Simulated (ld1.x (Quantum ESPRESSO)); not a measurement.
# How the scale of all radii shapes a PAW potential for Ce

One potential is built and tested. Then the scale of all radii is changed, to learn what it costs or gains.

Method: ld1.x (Quantum ESPRESSO) 7.5, revPBE, scalar-relativistic.

1 further run of the same task is left out (it didn't finish).

**1. The design**

The settings as typed:

| Property | Result |
| --- | --- |
| element | cerium (Ce, Z = 58) |
| type | PAW |
| frozen core | [Kr] 4d10 |
| valence charge | 12 |
| reference configuration | 4f1 5s2 5p6 5d1 6s2 6p0 |
| partial waves | 5s (bound): rcut 2.05, rcutus 2.30 bohr; 6s (bound): rcut 2.05, rcutus 2.30 bohr; 5p (bound): rcut 3.00, rcutus 3.55 bohr; 6p (bound, empty): rcut 3.00, rcutus 3.55 bohr; 5d (bound): rcut 2.70, rcutus 3.40 bohr; 5d channel at 2.3 Ry: rcut 2.70, rcutus 3.40 bohr; 4f (bound): rcut 1.45, rcutus 1.60 bohr; 4f channel at 3.35 Ry: rcut 1.45, rcutus 1.60 bohr |
| local potential | all-electron potential smoothed inside 1.30 bohr (lloc = -1) |
| core correction | Bessel-smoothed model core inside 1.15 bohr |
| augmentation charge | BESSEL, radius 1.40 bohr |

The outer shells as boxes (Hund's rule for the drawing; the calculation is spin-unpolarised):

```
[Kr] core
4d [↑↓][↑↓][↑↓][↑↓][↑↓]
4f [↑ ][  ][  ][  ][  ][  ][  ]
5s [↑↓]
5p [↑↓][↑↓][↑↓]
5d [↑ ][  ][  ][  ][  ]
6s [↑↓]
6p [  ][  ][  ]
```

An earlier all-electron run gives the scale for the radii.

All-electron outer shells of the reference configuration (revPBE, scalar-relativistic, ld1.x):

```tsv
shell	level (eV)	outermost node (bohr)	outermost maximum (bohr)
4p	-211.09	0.33	0.62
4d	-110.49	0.31	0.66
5s	-40.58	0.75	1.37
5p	-23.22	0.81	1.55
4f	-5.35	–	0.71
6s	-3.70	1.82	3.77
5d	-3.02	0.92	2.15
6p	-1.33	2.16	4.90
```

**2. The first potential**

The input, Ce.in:

```
 &input
   title='Ce', zed=58., rel=1, dft='REVPBE', iswitch=3,
   config='[Xe] 4f1 5d1 6s2 6p0',
   nld=4, rlderiv=3.85, eminld=-5.0, emaxld=5.0, deld=0.02
 /
 &inputp
   pseudotype=3, lpaw=.true., tm=.true., lloc=-1, rcloc=1.30,
   nlcc=.true., new_core_ps=.true., rcore=1.15,
   which_augfun='BESSEL', rmatch_augfun=1.40,
   file_pseudopw='Ce.UPF', file_wfcaegen='ae.wfc', file_wfcncgen='nc.wfc', file_beta='beta', file_chi='chi', file_wfcusgen='us.wfc'
 /
8
5S  1  0   2.00   0.00  2.05  2.30  0.0
6S  2  0   2.00   0.00  2.05  2.30  0.0
5P  2  1   6.00   0.00  3.00  3.55  0.0
6P  3  1   0.00   0.00  3.00  3.55  0.0
5D  3  2   1.00   0.00  2.70  3.40  0.0
5D  3  2   0.00   2.30  2.70  3.40  0.0
4F  4  3   1.00   0.00  1.45  1.60  0.0
4F  4  3   0.00   3.35  1.45  1.60  0.0
 &test
   configts(1)='4f1 5s2 5p6 5d1 6s2 6p0'
 /
```

Started as:

```console
$ ld1.x < Ce.in > Ce.out
```

Output in Ce.out (without the banner and most projector matrices):

```text
     Program LD1 v.7.5
     --------------------------- All-electron run ----------------------------

     Ce
     scalar relativistic calculation

     atomic number is 58.00
     dft =REVPBE   lsd =0 sic =0 latt =0  beta=0.20 tr2=1.0E-14
     Exchange-correlation= REVPBE
                           (   1   4   4   4   0   0   0)
     mesh =1255 r(mesh) = 100.94310 a.u. xmin = -7.00 dx = 0.01250
     1 Ry =  13.60569312 eV, c = 137.03599908

     n l     nl                  e(Ry)          e(Ha)          e(eV)
     1 0     1S 1( 2.00)     -2959.9786     -1479.9893    -40272.5603
     2 0     2S 1( 2.00)      -473.9372      -236.9686     -6448.2435
     2 1     2P 1( 6.00)      -424.4111      -212.2055     -5774.4070
     3 0     3S 1( 2.00)      -102.0581       -51.0290     -1388.5707
     3 1     3P 1( 6.00)       -86.3109       -43.1555     -1174.3197
     4 0     4S 1( 2.00)       -20.6541       -10.3271      -281.0134
     4 1     4P 1( 6.00)       -15.5149        -7.7575      -211.0915
     3 2     3D 1(10.00)       -63.9621       -31.9811      -870.2488
     5 0     5S 1( 2.00)        -2.9824        -1.4912       -40.5782
     5 1     5P 1( 6.00)        -1.7069        -0.8535       -23.2237
     4 2     4D 1(10.00)        -8.1207        -4.0603      -110.4871
     4 3     4F 1( 1.00)        -0.3934        -0.1967        -5.3525
     5 2     5D 1( 1.00)        -0.2223        -0.1112        -3.0250
     6 0     6S 1( 2.00)        -0.2721        -0.1360        -3.7017
     6 1     6P 1( 0.00)        -0.0981        -0.0490        -1.3343

     final scf error:  5.2E-15 reached in  31 iterations

     Etot =  -17721.456332 Ry,   -8860.728166 Ha, -241112.696546 eV

     Ekin =   18784.114466 Ry,    9392.057233 Ha,  255570.897013 eV
     Encl =  -42926.813120 Ry,  -21463.406560 Ha, -584049.046066 eV
     Eh   =    6840.181606 Ry,    3420.090803 Ha,   93065.411834 eV
     Exc  =    -418.939283 Ry,    -209.469642 Ha,   -5699.959328 eV

     normalization and overlap integrals

     s(1S/1S) =  1.000000  <r> =   0.0246  <r2> =    0.0008  r(max) =   0.0158
     s(2S/2S) =  1.000000  <r> =   0.1052  <r2> =    0.0131  r(max) =   0.0887
     s(2P/2P) =  1.000000  <r> =   0.0924  <r2> =    0.0104  r(max) =   0.0717
     s(3S/3S) =  1.000000  <r> =   0.2786  <r2> =    0.0887  r(max) =   0.2534
     s(3P/3P) =  1.000000  <r> =   0.2767  <r2> =    0.0887  r(max) =   0.2502
     s(4S/4S) =  1.000000  <r> =   0.6373  <r2> =    0.4580  r(max) =   0.5928
     s(4P/4P) =  1.000000  <r> =   0.6747  <r2> =    0.5174  r(max) =   0.6154
     s(3D/3D) =  1.000000  <r> =   0.2536  <r2> =    0.0758  r(max) =   0.2049
     s(5S/5S) =  1.000000  <r> =   1.5179  <r2> =    2.5872  r(max) =   1.3697
     s(5P/5P) =  1.000000  <r> =   1.7587  <r2> =    3.5047  r(max) =   1.5520
     s(4D/4D) =  1.000000  <r> =   0.7442  <r2> =    0.6420  r(max) =   0.6551
     s(4F/4F) =  1.000000  <r> =   1.1051  <r2> =    1.6268  r(max) =   0.7061
     s(5D/5D) =  1.000000  <r> =   2.9514  <r2> =   10.5623  r(max) =   2.1480
     s(6S/6S) =  1.000000  <r> =   4.3631  <r2> =   21.5634  r(max) =   3.7699
     s(6P/6P) =  1.000000  <r> =   5.9986  <r2> =   41.4348  r(max) =   4.9016

     ------------------------ End of All-electron run ------------------------

     --------------------- Generating PAW atomic setup --------------------

      Generating local potential from pseudized AE potential:
      Matching radius rcloc =   1.3000

      Local pseudo, rcloc= 1.303 Estimated cut-off energy=    14.44 Ry

      Computing core charge for nlcc:

       r > 1.16 : true rho core
      Core charge pseudized with two Bessel functions
      Integrated core pseudo-charge :  18.80
      Wfc-us  5S rcutus= 2.315  Estimated cut-off energy=    10.20 Ry
      Wfc-us  6S rcutus= 2.315  Estimated cut-off energy=    20.24 Ry
      Wfc-us  5P rcutus= 3.542  Estimated cut-off energy=     7.12 Ry
      Wfc-us  6P rcutus= 3.542  Estimated cut-off energy=    13.33 Ry
      Wfc-us  5D rcutus= 3.369  Estimated cut-off energy=    10.17 Ry
      Wfc-us  5D rcutus= 3.369  Estimated cut-off energy=    10.13 Ry
      Wfc-us  4F rcutus= 1.591  Estimated cut-off energy=    62.55 Ry
      Wfc-us  4F rcutus= 1.591  Estimated cut-off energy=    55.14 Ry

     Required augmentation: BESSEL   radius:    1.400000
     Suggested rho cutoff for augmentation:  78.39 Ry

     Estimated PAW energy = -482.151650 Ryd

     The PAW screened D coefficients
    15.34829     6.53041     0.00000     0.00000     0.00000     0.00000
     0.00000     0.00000
     6.53041     2.78728     0.00000     0.00000     0.00000     0.00000
     0.00000     0.00000
     0.00000     0.00000    -0.61466     1.53589     0.00000     0.00000
     0.00000     0.00000
     0.00000     0.00000     1.53589     2.52848     0.00000     0.00000
     0.00000     0.00000
     0.00000     0.00000     0.00000     0.00000     0.09700     0.08026
     0.00000     0.00000
     0.00000     0.00000     0.00000     0.00000     0.08026     0.34652
     0.00000     0.00000
     0.00000     0.00000     0.00000     0.00000     0.00000     0.00000
    -1.38448     0.03620
     0.00000     0.00000     0.00000     0.00000     0.00000     0.00000
     0.03620     0.77856

     The PAW descreened D coefficients (US)
    -0.17776    -0.29511     0.00000     0.00000     0.00000     0.00000
     0.00000     0.00000
    -0.29511    -0.22908     0.00000     0.00000     0.00000     0.00000
     0.00000     0.00000
     0.00000     0.00000    13.38259    -4.31377     0.00000     0.00000
     0.00000     0.00000
     0.00000     0.00000    -4.31377    -8.73071     0.00000     0.00000
     0.00000     0.00000
     0.00000     0.00000     0.00000     0.00000     3.51584     4.32574
     0.00000     0.00000
     0.00000     0.00000     0.00000     0.00000     4.32574     2.88857
     0.00000     0.00000
     0.00000     0.00000     0.00000     0.00000     0.00000     0.00000
    10.75683     7.53049
     0.00000     0.00000     0.00000     0.00000     0.00000     0.00000
     7.53049     5.29322

     ------------------- End of pseudopotential generation -------------------

     [... the all-electron block is printed once more ...]


     Computing logarithmic derivative in   3.84136
     Computing logarithmic derivative in   3.84136
     Computing the partial wave expansion
     R is outside the sphere for l=    0 j= 0.00
     R is outside the sphere for l=    0 j= 0.00
     R is outside the sphere for l=    1 j= 0.00
     R is outside the sphere for l=    1 j= 0.00
     R is outside the sphere for l=    2 j= 0.00
     R is outside the sphere for l=    2 j= 0.00
     R is outside the sphere for l=    3 j= 0.00
     R is outside the sphere for l=    3 j= 0.00

     ---------------------- Testing the pseudopotential ----------------------

     Ce
     scalar relativistic calculation

     atomic number is 58.00   valence charge is 12.00
     dft = SLA  PW   REVX PBC   lsd =0 sic =0 latt =0  beta=0.20 tr2=1.0E-14
     mesh =1255 r(mesh) = 100.94310 xmin = -7.00 dx = 0.01250

     n l     nl             e AE (Ry)        e PS (Ry)    De AE-PS (Ry)
     4 3     4F   1( 1.00)       -0.39340       -0.39316       -0.00024
     1 0     5S   1( 2.00)       -2.98244       -2.98225       -0.00019
     2 1     5P   1( 6.00)       -1.70691       -1.70680       -0.00011
     3 2     5D   1( 1.00)       -0.22234       -0.22230       -0.00004
     2 0     6S   1( 2.00)       -0.27207       -0.27207       -0.00000
     3 1     6P   1( 0.00)       -0.09807       -0.09802       -0.00005

     eps = 4.9E-15  iter = 21

     Etot =  -17721.456332 Ry,   -8860.728166 Ha, -241112.696546 eV
     Etotps =  -482.151632 Ry,    -241.075816 Ha,   -6560.007146 eV

     Ekin =     138.173912 Ry,      69.086956 Ha,    1879.951840 eV
     Encl =    -264.304131 Ry,    -132.152065 Ha,   -3596.040893 eV
     Ehrt =      62.918814 Ry,      31.459407 Ha,     856.054076 eV
     Ecxc =    -418.940227 Ry,    -209.470114 Ha,   -5699.972169 eV
     (Ecc =     -49.693841 Ry,     -24.846920 Ha,    -676.119148 eV)

     ---------------------- End of pseudopotential test ----------------------
```

Run time: 2.3 s. Hardware: 1 thread, shared host. This counts the later configuration tests of the new file too.

Partial waves on a coarse radial grid (AE all-electron, PS pseudo):

```csv
r (bohr),5d AE,5d PS,6p AE,6p PS
0.178,0.1723,0.0011,0.0716,0.0300
0.355,-0.1035,0.0083,-0.0361,0.1143
0.533,-0.2741,0.0269,-0.1130,0.2396
0.710,-0.2099,0.0600,-0.0477,0.3836
0.888,-0.0360,0.1090,0.0590,0.5241
1.065,0.1521,0.1717,0.1423,0.6369
1.243,0.3158,0.2451,0.1852,0.7053
1.420,0.4410,0.3226,0.1901,0.7183
1.598,0.5290,0.3989,0.1658,0.6749
1.775,0.5840,0.4670,0.1225,0.5824
1.953,0.6131,0.5223,0.0679,0.4536
2.130,0.6225,0.5609,0.0087,0.3068
2.308,0.6178,0.5821,-0.0514,0.1576
2.485,0.6037,0.5867,-0.1090,0.0219
2.662,0.5834,0.5775,-0.1630,-0.0921
2.840,0.5594,0.5584,-0.2127,-0.1815
3.018,0.5334,0.5337,-0.2576,-0.2476
3.195,0.5068,0.5069,-0.2973,-0.2955
3.373,0.4800,0.4800,-0.3324,-0.3324
3.550,0.4537,0.4537,-0.3626,-0.3626
3.728,0.4277,0.4277,-0.3883,-0.3883
3.905,0.4026,0.4026,-0.4094,-0.4094
4.083,0.3780,0.3780,-0.4263,-0.4263
4.260,0.3543,0.3543,-0.4392,-0.4392
4.438,0.3313,0.3313,-0.4484,-0.4484
4.615,0.3093,0.3093,-0.4541,-0.4541
```

**3. Testing the new file in other configurations**

The input, Ce.test.in:

```
 &input
   title='Ce', zed=58., rel=1, dft='REVPBE', iswitch=2,
   config='[Xe] 4f1 5d1 6s2 6p0'
 /
 &test
   file_pseudo='Ce.UPF', nconf=8,
   configts(1)='4f1 5s2 5p6 5d1 6s2 6p0',
   configts(2)='4f1 5s2 5p6 5d1 6s1 6p0',
   configts(3)='4f1 5s2 5p6 5d1 6s0 6p0',
   configts(4)='4f1 5s2 5p6 5d0 6s0 6p0',
   configts(5)='4f1 5s2 5p6 5d0 6s2 6p1',
   configts(6)='4f1 5s2 5p6 5d1 6s1 6p1',
   configts(7)='4f2 5s2 5p6 5d1 6s0 6p0',
   configts(8)='4f0 5s2 5p6 5d2 6s1 6p0'
 /
```

Started as:

```console
$ ld1.x < Ce.test.in > Ce.test.out
```

Ce.test.out, the pseudopotential blocks, each with the warnings that came before it:

```text
     ---------------------- Testing the pseudopotential ----------------------

     Ce
     scalar relativistic calculation

     atomic number is 58.00   valence charge is 12.00
     dft =SLA  PW   REVX PBC   lsd =0 sic =0 latt =0  beta=0.20 tr2=1.0E-14
     mesh =1255 r(mesh) = 100.94310 xmin = -7.00 dx = 0.01250

     n l     nl             e AE (Ry)        e PS (Ry)    De AE-PS (Ry)
     4 3     4F   1( 1.00)       -0.39340       -0.39316       -0.00024
     1 0     5S   1( 2.00)       -2.98244       -2.98225       -0.00019
     2 1     5P   1( 6.00)       -1.70691       -1.70680       -0.00011
     3 2     5D   1( 1.00)       -0.22234       -0.22230       -0.00004
     2 0     6S   1( 2.00)       -0.27207       -0.27207       -0.00000
     3 1     6P   1( 0.00)       -0.09807       -0.09802       -0.00005

     eps = 4.8E-15  iter = 21

     Etot =  -17721.456332 Ry,   -8860.728166 Ha, -241112.696547 eV
     Etotps =  -482.151632 Ry,    -241.075816 Ha,   -6560.007146 eV

     Ekin =     138.173912 Ry,      69.086956 Ha,    1879.951841 eV
     Encl =    -264.304131 Ry,    -132.152065 Ha,   -3596.040894 eV
     Ehrt =      62.918814 Ry,      31.459407 Ha,     856.054076 eV
     Ecxc =    -418.940227 Ry,    -209.470114 Ha,   -5699.972169 eV
     (Ecc =     -49.693841 Ry,     -24.846920 Ha,    -676.119148 eV)

     ---------------------- End of pseudopotential test ----------------------

     Warning: n=3, l=1 expected 1 nodes, found 2
     ---------------------- Testing the pseudopotential ----------------------

     Ce
     [...]
     n l     nl             e AE (Ry)        e PS (Ry)    De AE-PS (Ry)
     4 3     4F   1( 1.00)       -0.82519       -0.83041        0.00522  !
     1 0     5S   1( 2.00)       -3.41446       -3.41798        0.00352
     2 1     5P   1( 6.00)       -2.13820       -2.13898        0.00079
     3 2     5D   1( 1.00)       -0.62486       -0.62546        0.00060
     2 0     6S   1( 1.00)       -0.61610       -0.61602       -0.00009
     3 1     6P   1( 0.00)       -0.39638       -0.39638        0.00000

     eps = 1.5E-15  iter = 22

     Etot =  -17721.015417 Ry,   -8860.507708 Ha, -241106.697586 eV
     Etotps =  -481.710676 Ry,    -240.855338 Ha,   -6554.007632 eV
     dEtot_ae =       0.440915 Ry
     dEtot_ps =       0.440956 Ry,   Delta E=      -0.000041 Ry

     [...]
     ---------------------- End of pseudopotential test ----------------------

     ---------------------- Testing the pseudopotential ----------------------

     Ce
     [...]
     n l     nl             e AE (Ry)        e PS (Ry)    De AE-PS (Ry)
     4 3     4F   1( 1.00)       -1.33068       -1.35819        0.02752  !
     1 0     5S   1( 2.00)       -3.91909       -3.93727        0.01818  !
     2 1     5P   1( 6.00)       -2.63862       -2.64597        0.00735  !
     3 2     5D   1( 1.00)       -1.08650       -1.09161        0.00512  !
     2 0     6S   1( 0.00)       -1.00489       -1.00613        0.00124
     3 1     6P   1( 0.00)       -0.74147       -0.74147        0.00000

     eps = 3.5E-16  iter = 27

     Etot =  -17720.210561 Ry,   -8860.105281 Ha, -241095.746970 eV
     Etotps =  -480.905264 Ry,    -240.452632 Ha,   -6543.049443 eV
     dEtot_ae =       1.245771 Ry
     dEtot_ps =       1.246368 Ry,   Delta E=      -0.000597 Ry

     [...]
     ---------------------- End of pseudopotential test ----------------------
```

5 tests gave no usable energy difference (4f1 5s2 5p6 5d0 6s0 6p0; 4f1 5s2 5p6 5d0 6s2 6p1; 4f1 5s2 5p6 5d1 6s1 6p1; 4f2 5s2 5p6 5d1 6s0 6p0; others); the test run stopped with "negative rho".

The tests as a table, with energies relative to 4f1 5s2 5p6 5d1 6s2 6p0. A star marks tests that logged a warning.

| valence configuration | charge | ΔE all-electron (eV) | error AE − PS (meV) |
| --- | --- | --- | --- |
| 4f1 5s2 5p6 5d1 6s1 6p0 * | +1 | 5.999 | -0.6 |
| 4f1 5s2 5p6 5d1 6s0 6p0 | +2 | 16.950 | -8.1 |

**4. Scattering by logarithmic derivatives**

Taken from the files of the generation run. The phase is arctan(r·u′/u) with u = r·R, unwrapped, with energies in Ry. A pole is an energy at which the radial function vanishes at the test radius. The pseudo phase is shifted by a multiple of π to meet the all-electron one at the reference energy. Levels narrower than the energy grid can be missing from the poles. Left out: s, p, where the overlap operator is not positive , so their phases aren't trusted. The last column is the largest difference on the grid between −1 and +1 Ry.

```tsv
channel	radius (bohr)	reference (Ry)	poles AE	poles PS	window around the reference with phases within 0.05 rad (Ry)	largest difference near zero (rad)
d	3.84	-0.22	0.06, 3.13	0.06, 3.09	below 1.3	0.016
f	3.84	-0.39	-0.38, 1.93	-0.38, 1.93	the whole range	0.005
```

Phases (rad) along the scan:

```
E (Ry)    d AE    d PS    f AE    f PS
 -5.00   1.453   1.453   1.458   1.458
 -4.48   1.446   1.446   1.452   1.452
 -3.96   1.437   1.437   1.445   1.445
 -3.44   1.427   1.427   1.437   1.437
 -2.92   1.414   1.414   1.427   1.427
 -2.40   1.396   1.396   1.413   1.413
 -1.88   1.371   1.370   1.396   1.396
 -1.36   1.327   1.326   1.371   1.371
 -0.84   1.224   1.222   1.330   1.330
 -0.32  -0.002  -0.003  -1.789  -1.788
  0.20  -1.656  -1.659  -1.993  -1.993
  0.72  -1.887  -1.895  -2.727  -2.723
  1.24  -2.627  -2.671  -4.379  -4.377
  1.76  -4.288  -4.294  -4.666  -4.665
  2.28  -4.572  -4.572  -4.794  -4.793
  2.80  -4.671  -4.673  -4.956  -4.956
  3.32  -4.733  -4.742  -5.856  -5.854
  3.84  -4.789  -4.837  -7.541  -7.540
  4.36  -4.865  -6.303  -7.739  -7.738
  4.88  -5.049  -7.789  -7.814  -7.813
```

**5. Cutoff and ghost test in a Bessel basis**

A separate test, outside the generator: the pseudo-atom's Hamiltonian at the reference potential is diagonalised in spherical Bessel functions j_l(qr) that vanish at 20 bohr, with q² up to the cutoff.

No cutoffs are read. The overlap operator is not positive in s, p (lowest eigenvalue -0.999), so the test is not defined there. The ghost test is not conclusive.

**6. Variant: scale of all radii = 0.83**

The input, Ce.in:

```
 &input
   title='Ce', zed=58., rel=1, dft='REVPBE', iswitch=3,
   config='[Xe] 4f1 5d1 6s2 6p0',
   nld=4, rlderiv=3.20, eminld=-5.0, emaxld=5.0, deld=0.02
 /
 &inputp
   pseudotype=3, lpaw=.true., tm=.true., lloc=-1, rcloc=1.08,
   nlcc=.true., new_core_ps=.true., rcore=1.15,
   which_augfun='BESSEL', rmatch_augfun=1.16,
   file_pseudopw='Ce.UPF', file_wfcaegen='ae.wfc', file_wfcncgen='nc.wfc', file_beta='beta', file_chi='chi', file_wfcusgen='us.wfc'
 /
8
5S  1  0   2.00   0.00  1.70  1.92  0.0
6S  2  0   2.00   0.00  1.70  1.92  0.0
5P  2  1   6.00   0.00  2.50  2.96  0.0
6P  3  1   0.00   0.00  2.50  2.96  0.0
5D  3  2   1.00   0.00  2.24  2.82  0.0
5D  3  2   0.00   2.30  2.24  2.82  0.0
4F  4  3   1.00   0.00  1.20  1.34  0.0
4F  4  3   0.00   3.35  1.20  1.34  0.0
 &test
   configts(1)='4f1 5s2 5p6 5d1 6s2 6p0'
 /
```

Started as:

```console
$ ld1.x < Ce.in > Ce.out
```

The output, Ce.out (without the banner and most projector matrices):

```text
[... the first 85 lines are left out ...]
     R is outside the sphere for l=    1 j= 0.00
     R is outside the sphere for l=    1 j= 0.00
     R is outside the sphere for l=    2 j= 0.00
     R is outside the sphere for l=    2 j= 0.00
     R is outside the sphere for l=    3 j= 0.00
     R is outside the sphere for l=    3 j= 0.00

     ---------------------- Testing the pseudopotential ----------------------

     Ce
     scalar relativistic calculation

     atomic number is 58.00   valence charge is 12.00
     dft = SLA  PW   REVX PBC   lsd =0 sic =0 latt =0  beta=0.20 tr2=1.0E-14
     mesh =1255 r(mesh) = 100.94310 xmin = -7.00 dx = 0.01250

     n l     nl             e AE (Ry)        e PS (Ry)    De AE-PS (Ry)
     4 3     4F   1( 1.00)       -0.39340       -0.39190       -0.00150
     1 0     5S   1( 2.00)       -2.98244       -2.98177       -0.00067
     2 1     5P   1( 6.00)       -1.70691       -1.70657       -0.00034
     3 2     5D   1( 1.00)       -0.22234       -0.22209       -0.00024
     2 0     6S   1( 2.00)       -0.27207       -0.27201       -0.00006
     3 1     6P   1( 0.00)       -0.09807       -0.09799       -0.00008

     eps = 1.4E-07  iter =201

     Etot =  -17721.456332 Ry,   -8860.728166 Ha, -241112.696546 eV
     Etotps =  -482.152202 Ry,    -241.076101 Ha,   -6560.014901 eV

     Ekin =     138.311052 Ry,      69.155526 Ha,    1881.817722 eV
     Encl =    -264.440218 Ry,    -132.220109 Ha,   -3597.892450 eV
     Ehrt =      62.923262 Ry,      31.461631 Ha,     856.114587 eV
     Ecxc =    -418.946298 Ry,    -209.473149 Ha,   -5700.054760 eV
     (Ecc =     -49.693841 Ry,     -24.846920 Ha,    -676.119148 eV)

     ---------------------- End of pseudopotential test ----------------------
```

Wall time 2.1 s (1 thread, shared host).

A file is written, but the pseudo-atom does not reach self-consistency.

[end of part 1 of 2]
